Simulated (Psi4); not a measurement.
**InHCl2 (SMILES [Cl][InH][Cl]) at M06-2X/def2-SVPD (core potential)**

What is the vertical singlet–triplet gap of InHCl2 at M06-2X/def2-SVPD (core potential)? 

The calculation is run with Psi4 1.11.

### Step 1. The molecule

The species is InHCl2 (4 atoms), meant as a singlet with charge 0. SMILES: `[Cl][InH][Cl]`. Geometry: relaxed at PBE0-D4/def2-TZVP.

Bond lengths: Cl1–In2 2.312 Å, In2–Cl3 2.312 Å, In2–H4 1.694 Å. Angles: Cl1–In2–Cl3 111.9°, Cl1–In2–H4 124.1°, Cl3–In2–H4 124.1°.

### Step 2. A single-point energy at M06-2X/def2-SVPD (core potential)

Input file cl2hin.xyz:

```xyz
4
Cl2HIn
Cl    -1.807300     0.708800    -0.992600
In     0.149700     0.132200     0.095600
Cl     0.538000    -2.146000     0.019800
H      1.175200     1.244600     0.856900
```

Input file run.py:

```python
import psi4

psi4.set_memory('1600 MB')
psi4.set_num_threads(1)
psi4.core.set_output_file('run.log', False)

with open('cl2hin.xyz') as f:
    atoms = ''.join(f.readlines()[2:])
m = psi4.geometry('0 1\n' + atoms + 'symmetry c1')

psi4.set_options({
    'basis': 'def2-SVPD',
    'reference': 'rks',
    'puream': True,
    'e_convergence': 1e-09,
    'd_convergence': 1e-08,
    'scf_type': 'pk',
    'dft_radial_points': 99,
    'dft_spherical_points': 590,
})

energy_value, wavefunction = psi4.energy('M06-2X', molecule=m, return_wfn=True)
psi4.oeprop(wavefunction, 'DIPOLE', 'LOWDIN_CHARGES', 'QUADRUPOLE')
print(f'M06-2X energy: {energy_value:.10f} Eh')
```

On the command line:

```bash
$ python run.py
```

run.log:

```text
[...]
    !!!  WARNING: ECP capability is in beta. Please check occupations closely.  !!!
[...]
  Running in c1 symmetry.
[...]
  Nuclear repulsion =  214.953731184277160
[...]
  Multiplicity = 1
[...]
  Nalpha       = 28
  Nbeta        = 28
[...]
    Number of basis functions: 94
[...]
   @RKS iter   1: -1110.77073717039093   -8.90269e-01   4.26927e-03 ADIIS/DIIS
[...]
   @RKS iter  10: -1110.85573015404020   -4.54747e-12   4.73994e-09 DIIS
[...]
    Orbital Energies [Eh]
    ---------------------
    Doubly Occupied:
       1A   -102.638346     2A   -102.638338     3A     -9.805448
       4A     -9.805440     5A     -7.530659     6A     -7.530647
       7A     -7.527237     8A     -7.527229     9A     -7.526639
      10A     -7.526630    11A     -4.946296    12A     -3.328377
      13A     -3.321337    14A     -3.318631    15A     -0.963704
      16A     -0.961446    17A     -0.944426    18A     -0.944222
      19A     -0.941207    20A     -0.890507    21A     -0.872003
      22A     -0.516793    23A     -0.425362    24A     -0.424812
      25A     -0.401537    26A     -0.387352    27A     -0.381547
      28A     -0.379135
[...]
  @RKS Final Energy: -1110.85573015404020
   => Energetics <=
    Nuclear Repulsion Energy =            214.9537311842771601
    One-Electron Energy =               -2034.4183483734213951
    Two-Electron Energy =                 743.6720393013350758
    DFT Exchange-Correlation Energy =     -35.0631522662311355
    Empirical Dispersion Energy =           0.0000000000000000
    VV10 Nonlocal Energy =                  0.0000000000000000
    Total Energy =                      -1110.8557301540404296
[...]
 Multipole Moments:
 ------------------------------------------------------------------------------------
     Multipole            Electronic (a.u.)      Nuclear  (a.u.)        Total (a.u.)
 ------------------------------------------------------------------------------------
 L = 1.  Multiply by 2.5417464519 to convert [e a0] to [Debye]
 Dipole X            :         18.4508887          -17.8102192            0.6406695
 Dipole Y            :         20.0141092          -19.3190719            0.6950373
 Dipole Z            :         13.6902376          -13.2149844            0.4752532
 Magnitude           :                                                    1.0580170
 L = 2.  Multiply by 1.3450342976 to convert [e a0^2] to [Debye ang]
 Quadrupole XX       :       -248.0296002          209.1458986          -38.8837016
 Quadrupole XY       :        159.7992055         -157.4718258            2.3273796
[...]
```

Standard output:

```text
Memory set to   1.490 GiB by Python driver.
  Threads set to 1 by Python driver.
M06-2X energy: -1110.8557301540 Eh
```

It took 16 s on 1 thread of Intel Xeon 6975P-C (Granite Rapids), shared host; peak memory 0.78 GiB.

### Step 3. The triplet

Input file cl2hin.dat:

```
memory 1600 mb

molecule geom {
  0 3
  Cl
  In 1 r2
  Cl 2 r3 1 a3
  H 2 r4 1 a4 3 d4

  r2 = 2.312249
  r3 = 2.312297
  a3 = 111.86315
  r4 = 1.693712
  a4 = 124.07029
  d4 = -179.98745
  symmetry c1
  no_reorient
  no_com
}

set basis def2-SVPD
set reference uks
set puream true
set e_convergence 1e-09
set d_convergence 1e-08
set scf_type pk
set dft_radial_points 99
set dft_spherical_points 590
set maxiter 200

result, w = energy('m06-2x', return_wfn=True)
oeprop(w, 'QUADRUPOLE', 'LOWDIN_CHARGES', 'MULLIKEN_CHARGES', title='M06-2X')
print_variables()
```

On the command line:

```bash
$ psi4 cl2hin.dat cl2hin.out -n 1
```

cl2hin.out, shortened:

```text
[...]
  Running in c1 symmetry.
[...]
  Nuclear repulsion =  214.953739108903108
[...]
  Multiplicity = 3
[...]
  Nalpha       = 29
  Nbeta        = 27
[...]
    Number of basis functions: 94
[...]
   @UKS iter   1: -1110.51386321657787   -6.44878e-01   4.70997e-03 ADIIS/DIIS
[...]
   @UKS iter  26: -1110.64199269617620   -1.25056e-11   6.11530e-09 DIIS
[...]
   @S^2 Observed:                2.013978795E+00
[...]
  @UKS Final Energy: -1110.64199269617620
   => Energetics <=
    Nuclear Repulsion Energy =            214.9537391089031075
    One-Electron Energy =               -2034.1780984321937922
    Two-Electron Energy =                 743.6325401375486308
    DFT Exchange-Correlation Energy =     -35.0501735104341350
    Empirical Dispersion Energy =           0.0000000000000000
    VV10 Nonlocal Energy =                  0.0000000000000000
    Total Energy =                      -1110.6419926961762030
[...]
 Multipole Moments:
 ------------------------------------------------------------------------------------
     Multipole            Electronic (a.u.)      Nuclear  (a.u.)        Total (a.u.)
 ------------------------------------------------------------------------------------
 L = 1.  Multiply by 2.5417464519 to convert [e a0] to [Debye]
 Dipole X            :          0.0012974           -0.0004044            0.0008931
 Dipole Y            :         25.2552791          -24.3643120            0.8909671
 Dipole Z            :         17.0782067          -16.4756311            0.6025756
 Magnitude           :                                                    1.0756024
 L = 2.  Multiply by 1.3450342976 to convert [e a0^2] to [Debye ang]
 Quadrupole XX       :        -36.5422132            0.0000003          -36.5422129
 Quadrupole XY       :          0.0030414           -0.0020512            0.0009902
[...]
  Mulliken Charges: (a.u.)
   Center  Symbol    Alpha    Beta     Spin     Total
       1    CL     8.85896  8.55623  0.30273 -0.41519
       2    IN    10.49632  9.70128  0.79504  0.80239
       3    CL     8.85897  8.55617  0.30280 -0.41514
       4     H     0.78574  0.18632  0.59942  0.02794
   Total alpha = 29.00000, Total beta = 27.00000, Total charge =  0.00000
  Lowdin Charges: (a.u.)
   Center  Symbol    Alpha    Beta     Spin     Total
       1    CL     8.81811  8.39204  0.42606 -0.21015
       2    IN    10.50038  9.94357  0.55681  0.55604
[...]
```

It took 40 s on 1 thread of Intel Xeon 6975P-C (Granite Rapids), shared host; peak memory 0.78 GiB.

### Step 4. What came out

Level: M06-2X/def2-SVPD (core potential).

| quantity | value |
| --- | --- |
| singlet: total energy | -1110.85573 Eh |
| singlet: dipole moment | 2.69 D |
| singlet: HOMO energy | -10.32 eV |
| singlet: LUMO energy | -1.55 eV |
| singlet: HOMO–LUMO gap | 8.76 eV |
| triplet: total energy | -1110.64199 Eh |
| triplet: dipole moment | 2.73 D |
| triplet: HOMO energy (highest over α and β) | -4.71 eV |
| triplet: ⟨S²⟩ | 2.014 |
| vertical energy of the triplet above the singlet | 5.816 eV |

At this shape the triplet lies 5.82 eV (561 kJ/mol) above the singlet. Mulliken charges (triplet) run from -0.42 on Cl1 to +0.80 on In2; in a basis this large or diffuse they mean little.
